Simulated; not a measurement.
# CH5AlGeO (SMILES O=[CH][GeH2][AlH2]) at B3LYP/6-31G(d) (spherical functions)

Aim: the vertical ionisation energy of CH5AlGeO at B3LYP/6-31G* (spherical functions), from 2 runs. 

The calculation is run with an electronic-structure code.

72 further runs of the same task are left out: 72 set aside as unsound or not needed. Runs told in other sessions of the task aren't counted.

### 1 The system as given

The species is CH5AlGeO (9 atoms), meant as a singlet with charge 0. As SMILES, `O=[CH][GeH2][AlH2]`. The shape is that of a PBE0-D4/def2-TZVP optimisation. This is one conformer, not always the lowest.

Bond lengths: O1–C2 1.199 Å, C2–Ge3 2.013 Å, Ge3–Al4 2.482 Å, C2–H5 1.116 Å, Ge3–H6 1.538 Å, Ge3–H7 1.545 Å, Al4–H8 1.586 Å, Al4–H9 1.585 Å. Some angles: O1–C2–Ge3 123.2°, C2–Ge3–Al4 109.4°, O1–C2–H5 120.0°, Ge3–C2–H5 116.8°, C2–Ge3–H6 106.9°, C2–Ge3–H7 105.8°, Al4–Ge3–H6 114.6°, Al4–Ge3–H7 111.2°, Ge3–Al4–H8 118.5°, Ge3–Al4–H9 121.0°.

### 2 A single-point energy at B3LYP/6-31G(d) (spherical functions)

Contents of run.yaml:

```yaml
crystal:
  periodic: [false, false, false]
  atoms:
    - symbol: O
      position_ang: [-0.559900, 0.933700, -2.383700]
    - symbol: C
      position_ang: [0.288100, 0.366900, -1.753500]
    - symbol: Ge
      position_ang: [0.548000, 0.626500, 0.225200]
    - symbol: Al
      position_ang: [-0.849600, -1.010200, 1.461300]
    - symbol: H
      position_ang: [0.962400, -0.366200, -2.257100]
    - symbol: H
      position_ang: [0.229300, 2.100100, 0.528800]
    - symbol: H
      position_ang: [2.052000, 0.385500, 0.486200]
    - symbol: H
      position_ang: [-0.703300, -2.549400, 1.107400]
    - symbol: H
      position_ang: [-1.878600, -0.533100, 2.568200]
basis:
  gaussian:
    orbitals: 6-31G_st_-spherical.json
hamiltonian:
  xc: {name: B3LYP}
accuracy: high
output: {orbitals: {seedname: orbitals}}
```

The basis set 6-31G* is read from a file made from the Basis Set Exchange's data (not shown).

Launch:

```console
$ dft run run.yaml --threads 1 --pin off --max-ram 2610MiB --events-out events.jsonl --progress --plain --runs-dir runs
```

Log:

```text
Warning: RAYON_NUM_THREADS=1 ignored (pool sized by the plan → 1); use --threads N
Functional definition: B3LYP
  name "B3LYP"
  parameter a0 = 0.2
  parameter ax = 0.72
  parameter ac = 0.81
  exchange = (1 - a0 - ax)*slater_x + ax*b88_x + a0*exact_x
  correlation = (1 - ac)*vwn_rpa_c + ac*lyp_c
1931 factors; integrals over basis functions are off by at most 1.4e-8 eV
mean field evaluation 1: about -66269.3409 eV, gradient 4.2e1 eV
mean field evaluation 2: about -66220.0108 eV, gradient 1.3e2 eV
mean field evaluation 4: about -66272.7834 eV, gradient 6.5e0 eV
mean field evaluation 8: about -66272.9851 eV, gradient 9.4e-1 eV
mean field evaluation 16: about -66272.9876 eV, gradient 1.2e-4 eV
mean field -66272.98763328 eV, -2435.4873740786 hartree, gradient 9.8e-8 eV, S^2 0.000000; 0 other end points of the search recorded, 0 dependent functions left out
reference -66272.98768052 eV, -2435.4873758148 hartree; 32, 32 occupied and 56, 56 virtual orbitals, 1931 factors
Total energy: -66272.98768052 eV, -2435.4873758148 hartree
```

It took 11 s on 1 thread of Arm Neoverse V2, shared host; peak memory 0.33 GiB.

### 3 The doublet cation at the same level

Contents of molecule.yaml:

```yaml
basis:
  gaussian:
    orbitals: 6-31G_st_-spherical.json
crystal:
  periodic: [false, false, false]
  atoms:
    - symbol: O
      position_ang: [-0.559900, 0.933700, -2.383700]
    - symbol: C
      position_ang: [0.288100, 0.366900, -1.753500]
    - symbol: Ge
      position_ang: [0.548000, 0.626500, 0.225200]
    - symbol: Al
      position_ang: [-0.849600, -1.010200, 1.461300]
    - symbol: H
      position_ang: [0.962400, -0.366200, -2.257100]
    - symbol: H
      position_ang: [0.229300, 2.100100, 0.528800]
    - symbol: H
      position_ang: [2.052000, 0.385500, 0.486200]
    - symbol: H
      position_ang: [-0.703300, -2.549400, 1.107400]
    - symbol: H
      position_ang: [-1.878600, -0.533100, 2.568200]
hamiltonian:
  xc: {name: B3LYP}
output: {orbitals: {seedname: orbitals}}
magnetization:
  spin_polarized: true
  initial_magnetization: 1
total_charge: 1
accuracy: high
```

The basis set 6-31G* is read from a file made from the Basis Set Exchange's data (not shown).

Launch:

```console
$ dft run molecule.yaml --threads 1 --pin off --max-ram 2610MiB --events-out events.jsonl --progress --plain --runs-dir runs
```

Log:

```text
Warning: RAYON_NUM_THREADS=1 ignored (pool sized by the plan → 1); use --threads N
Functional definition: B3LYP
  name "B3LYP"
  parameter a0 = 0.2
  parameter ax = 0.72
  parameter ac = 0.81
  exchange = (1 - a0 - ax)*slater_x + ax*b88_x + a0*exact_x
  correlation = (1 - ac)*vwn_rpa_c + ac*lyp_c
1929 factors; integrals over basis functions are off by at most 1.4e-8 eV
mean field evaluation 1: about -66243.8823 eV, gradient 5.9e1 eV
mean field evaluation 2: about -65866.2092 eV, gradient 1.5e2 eV
mean field evaluation 4: about -66258.3977 eV, gradient 3.1e1 eV
mean field evaluation 8: about -66264.1441 eV, gradient 1.1e0 eV
mean field evaluation 16: about -66264.3150 eV, gradient 3.1e-2 eV
mean field evaluation 32: about -66264.3150 eV, gradient 9.4e-7 eV
mean field -66264.31498224 eV, -2435.1686600315 hartree, gradient 4.8e-8 eV, S^2 0.757945; 0 other end points of the search recorded, 0 dependent functions left out
reference -66264.31502895 eV, -2435.1686617481 hartree; 32, 31 occupied and 56, 57 virtual orbitals, 1929 factors
Total energy: -66264.31502895 eV, -2435.1686617481 hartree
```

Run time: 24 s. Hardware: 1 thread of Arm Neoverse V2, shared host; peak memory 0.5 GiB.

### 4 What came out

At B3LYP/6-31G* (spherical functions):

```
                                          quantity           value
                    singlet CH5AlGeO: total energy  -2435.48738 Eh
                     singlet CH5AlGeO: HOMO energy        -6.36 eV
                     singlet CH5AlGeO: LUMO energy        -2.40 eV
                   singlet CH5AlGeO: HOMO–LUMO gap         3.96 eV
                      doublet cation: total energy  -2435.16866 Eh
doublet cation: HOMO energy (highest over α and β)       -12.88 eV
 doublet cation: LUMO energy (lowest over α and β)       -10.94 eV
                              doublet cation: ⟨S²⟩           0.758
vertical ionisation energy (to the doublet cation)        8.673 eV
```

Removing an electron at fixed nuclei costs 8.67 eV (837 kJ/mol). −ε(HOMO) before ionisation, 6.36 eV, is 2.31 eV below this ionisation energy.
